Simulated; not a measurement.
**C2Cl2N2Si (SMILES N#C[Si](Cl)(Cl)C#N) at r2SCANh-D3(BJ)-ATM/ANO-RCC-VTZP (paw set gaussian, start density atoms)**

Aim: the energy difference between two shapes of C2Cl2N2Si at r2SCANh-D3(BJ)-ATM/ANO-RCC-VTZP (paw set gaussian, start density atoms), from 2 runs. 

Program for the calculation: unnamed code.

4 further runs of the same task are left out: 1 that didn't finish, 3 set aside as unsound or not needed.

## 1. The system as given

The species is C2Cl2N2Si (7 atoms), meant as a singlet with charge 0. As SMILES, `N#C[Si](Cl)(Cl)C#N`. The coordinates come from a GFN2-xTB relaxation.

Bond lengths: Si1–C2 1.872 Å, C2–N3 1.143 Å, Si1–C4 1.872 Å, C4–N5 1.143 Å, Si1–Cl6 2.004 Å, Si1–Cl7 2.004 Å. Angles: Si1–C2–N3 179.9°, C2–Si1–C4 103.3°, C2–Si1–Cl6 109.7°, C2–Si1–Cl7 109.7°, C4–Si1–Cl6 109.7°, C4–Si1–Cl7 109.8°, Cl6–Si1–Cl7 114.1°, Si1–C4–N5 179.7°.

## 2. Energy and forces at r2SCANh-D3(BJ)-ATM/ANO-RCC-VTZP (paw set gaussian, start density atoms)

input.yaml

```yaml
crystal:
  periodic: [false, false, false]
  atoms:
    - {symbol: Si, position_ang: [-0.453590, 0.007380, -0.318960]}
    - {symbol: C, position_ang: [-0.348790, -0.009590, 1.550240]}
    - {symbol: N, position_ang: [-0.286670, -0.019150, 2.691970]}
    - {symbol: C, position_ang: [1.341540, -0.010120, -0.850560]}
    - {symbol: N, position_ang: [2.436530, -0.017080, -1.179470]}
    - {symbol: Cl, position_ang: [-1.322610, 1.706040, -0.932570]}
    - {symbol: Cl, position_ang: [-1.366410, -1.657470, -0.960660]}
basis:
  gaussian:
    orbitals: ANO-RCC-VTZP
hamiltonian:
  xc: {name: r2SCANh}
  dispersion: d3bjatm
  pseudopotentials: {relativity: none}
scf:
  lower_state_search: standard
output: {forces: true, orbitals: {seedname: orbitals}}
```

The run is started by

```console
$ dft run input.yaml --threads 1 --pin off --max-ram 3480MiB --events-out events.jsonl --progress --plain --runs-dir runs
```

What it wrote, shortened:

```text
Warning: RAYON_NUM_THREADS=1 ignored (pool sized by the plan → 1); use --threads N
Functional definition: r2SCANh
  name "r2SCANh"
[...]
1855 factors; their error is unknown
[...]
mean field -37952.04424000 eV, -1394.7119010006 hartree, gradient 5.5e-5 eV, S^2 0.000000; 0 other end points of the search recorded, 0 dependent functions left out
[...]
reference -37952.04425905 eV, -1394.7119017004 hartree; 37, 37 occupied and 185, 185 virtual orbitals, 1855 factors
WARN: the results are in doubt because the basis set is contracted for relativity, which is off
Total energy: -37952.12980437 eV, -1394.7150454331 hartree
Atom 0 at    -0.453590     0.007380    -0.318960 Å, force     1.122053    -0.019522     0.789010 eV/Å
Atom 1 at    -0.348790    -0.009590     1.550240 Å, force    -0.273374     0.018919    -1.819634 eV/Å
Atom 2 at    -0.286670    -0.019150     2.691970 Å, force     0.067745    -0.009505     1.034593 eV/Å
Atom 3 at     1.341540    -0.010120    -0.850560 Å, force    -1.820583     0.019630     0.360065 eV/Å
Atom 4 at     2.436530    -0.017080    -1.179470 Å, force     1.011215    -0.009809    -0.289570 eV/Å
Atom 5 at    -1.322610     1.706040    -0.932570 Å, force    -0.053846     0.001512    -0.036741 eV/Å
Atom 6 at    -1.366410    -1.657470    -0.960660 Å, force    -0.053210    -0.001224    -0.037724 eV/Å
Dipole moment:    -0.587834     0.009284    -0.413179 e Å
In doubt: the basis set is contracted for relativity, which is off
```

Run time: 51 s. Hardware: 1 thread of Intel Xeon at 2.70GHz, shared host; peak memory 0.97 GiB.

## 3. The distorted shape

input.yaml

```yaml
crystal:
  periodic: [false, false, false]
  atoms:
    - {symbol: Si, position_ang: [-0.416335, -0.004100, -0.327774]}
    - {symbol: C, position_ang: [-0.356038, -0.019158, 1.567452]}
    - {symbol: N, position_ang: [-0.281710, -0.008197, 2.651624]}
    - {symbol: C, position_ang: [1.351478, -0.028909, -0.843418]}
    - {symbol: N, position_ang: [2.429039, -0.031109, -1.159884]}
    - {symbol: Cl, position_ang: [-1.375994, 1.689916, -0.966181]}
    - {symbol: Cl, position_ang: [-1.361454, -1.681881, -0.974319]}
basis:
  gaussian:
    orbitals: ANO-RCC-VTZP
hamiltonian:
  xc: {name: r2SCANh}
  dispersion: d3bjatm
  pseudopotentials: {relativity: none}
scf:
  lower_state_search: standard
output: {forces: true, orbitals: {seedname: orbitals}}
```

The run is started by

```console
$ dft run input.yaml --threads 1 --pin off --max-ram 3480MiB --events-out events.jsonl --progress --plain --runs-dir runs
```

What it wrote, shortened:

```text
Warning: RAYON_NUM_THREADS=1 ignored (pool sized by the plan → 1); use --threads N
Functional definition: r2SCANh
  name "r2SCANh"
[...]
1855 factors; their error is unknown
[...]
mean field -37951.67277590 eV, -1394.6982499467 hartree, gradient 2.0e-5 eV, S^2 0.000000; 0 other end points of the search recorded, 0 dependent functions left out
[...]
reference -37951.67279520 eV, -1394.6982506559 hartree; 37, 37 occupied and 185, 185 virtual orbitals, 1855 factors
WARN: the results are in doubt because the basis set is contracted for relativity, which is off
Total energy: -37951.75831185 eV, -1394.7013933347 hartree
Atom 0 at    -0.416335    -0.004100    -0.327774 Å, force    -0.261934     0.124583     0.929712 eV/Å
Atom 1 at    -0.356038    -0.019158     1.567452 Å, force    -0.740166    -0.008255   -11.009816 eV/Å
Atom 2 at    -0.281710    -0.008197     2.651624 Å, force     0.632293     0.071233     9.769451 eV/Å
Atom 3 at     1.351478    -0.028909    -0.843418 Å, force    -4.043592     0.112592     1.000343 eV/Å
Atom 4 at     2.429039    -0.031109    -1.159884 Å, force     3.668462    -0.029377    -1.063759 eV/Å
Atom 5 at    -1.375994     1.689916    -0.966181 Å, force     0.483492    -0.669015     0.246317 eV/Å
Atom 6 at    -1.361454    -1.681881    -0.974319 Å, force     0.261445     0.398240     0.127752 eV/Å
Dipole moment:    -0.500478     0.000241    -0.425696 e Å
In doubt: the basis set is contracted for relativity, which is off
```

It took 50 s on 1 thread of Intel Xeon at 2.70GHz, shared host; peak memory 0.97 GiB.

## 4. Outcome

At r2SCANh-D3(BJ)-ATM/ANO-RCC-VTZP (paw set gaussian, start density atoms):

| quantity | value |
| --- | --- |
| first shape: total energy | -1394.71505 Eh |
| first shape: dipole moment | 3.45 D |
| first shape: HOMO energy | -10.00 eV |
| first shape: LUMO energy | -2.57 eV |
| first shape: HOMO–LUMO gap | 7.42 eV |
| first shape: dispersion energy | -8.25 kJ/mol |
| first shape: largest force on an atom | 1.856 eV/Å |
| distorted shape: total energy | -1394.70139 Eh |
| distorted shape: dipole moment | 3.16 D |
| distorted shape: HOMO energy | -9.96 eV |
| distorted shape: LUMO energy | -2.60 eV |
| distorted shape: HOMO–LUMO gap | 7.36 eV |
| distorted shape: dispersion energy | -8.25 kJ/mol |
| distorted shape: largest force on an atom | 11.035 eV/Å |
| energy change with the atoms displaced | 0.371 eV |

**Reading.** With the atoms displaced the energy rises by 0.37 eV (35.8 kJ/mol). The first shape isn't relaxed at this level, so the change isn't measured from a minimum. The largest force (first shape) is 1.86 eV/Å: the shape isn't a stationary point for this species at this level. The basis (first shape) was made for a relativistic Hamiltonian, but the run is non-relativistic. Mulliken charges (distorted shape) run from -0.27 on C2 to +0.19 on N5; they depend strongly on the basis. The basis (distorted shape) was made for a relativistic Hamiltonian, but the run is non-relativistic.
